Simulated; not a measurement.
# ZrNbN2: the cost of one run

Method: DFT PBE, scalar-relativistic, plane waves, PAW.

**1. The structure to begin with**

The cell holds 20 atoms (N10Nb5Zr5): a = 5.601 Å, b = 5.601 Å, c = 8.556 Å, α = 83.74°, β = 70.89°, γ = 70.53°.

The sites of an ideal rock salt lattice, at a guessed lattice constant, take 5 Zr, 5 Nb; 10 N (sublattices apart by semicolons), with a shake of 0.02 Å. Warren-Cowley parameters of the first shell (negative: unlike neighbours preferred): Nb-Zr +0.00. In a cell this small the draw can fall short of the order aimed at.

Its coordinates follow in the input file.

**2. Relaxation without symmetry, coarse mesh**

Cell and atoms move without symmetry, on a coarse mesh with loose thresholds.

The input, input.yaml:

```yaml
crystal:
  lattice:
    - [2.28665, 2.28665, 4.5733]
    - [-2.28665, -2.28665, 4.5733]
    - [6.85995, -4.5733, 2.28665]
  atoms:
    - { symbol: "N", position: [0.9446581532, 0.7477831482, 0.5985258415] }
    - { symbol: "N", position: [0.8496234861, 0.2493292044, 0.8049071538] }
    - { symbol: "N", position: [0.3531974024, 0.747218023, 0.79608351] }
    - { symbol: "N", position: [0.7537983953, 0.7489272144, 0.9953220745] }
    - { symbol: "N", position: [0.1470472149, 0.7556369874, 0.197286434] }
    - { symbol: "N", position: [0.046863539, 0.2501758817, 0.3964719036] }
    - { symbol: "N", position: [0.5495151557, 0.7551189273, 0.4000546162] }
    - { symbol: "N", position: [0.4480402946, 0.2554100324, 0.5944678434] }
    - { symbol: "N", position: [0.2482705644, 0.2495050712, 0.996362288] }
    - { symbol: "N", position: [0.6502286629, 0.2475137466, 0.2033635729] }
    - { symbol: Zr, position: [0.2014646477, 0.0004444752, 0.6023943774] }
    - { symbol: Zr, position: [0.1008141373, 0.5015622236, 0.8028471962] }
    - { symbol: Zr, position: [0.5934493179, 0.0010397191, 0.7969957296] }
    - { symbol: Zr, position: [0.9951798165, 0.9977615402, 0.0016717137] }
    - { symbol: Zr, position: [0.8042401819, 0.9936923927, 0.3981458065] }
    - { symbol: Nb, position: [0.4038036257, 0.9949706265, 0.2013640662] }
    - { symbol: Nb, position: [0.3020029554, 0.5014720744, 0.3984543158] }
    - { symbol: Nb, position: [0.7006872465, 0.5003958, 0.5978560572] }
    - { symbol: Nb, position: [0.493623801, 0.5007866658, 0.9984710603] }
    - { symbol: Nb, position: [0.9020171385, 0.5035272343, 0.1975733605] }
  symmetry: { detect: false }
basis:
  ecutwfc: 420
kpoints:
  mp_grid: { grid: [3, 3, 2], shift: [0.0, 0.0, 0.5] }
hamiltonian:
  xc: pbe
scf:
  occupations: { method: gaussian, width: 0.1 }
  lower_state_search: "off"
output:
  forces: true
  stress: true
  eigenvalues: true
relax:
  adjacent_minimum: "off"
  f_tol: 0.04
  max_steps: 50
  cell: { stress_tol: 0.3 }
```

Started as:

```sh
$ dft run input.yaml --threads 4 --pin off --max-ram 9216MiB --backend cpu --events-out ev --progress --plain --runs-dir out
```

What time and memory should one allow on 4 threads of Intel Xeon Platinum 8259CL at 2.50GHz (Skylake/Cascade Lake), shared host?

About 85 s, with a peak of 0.95 GiB.
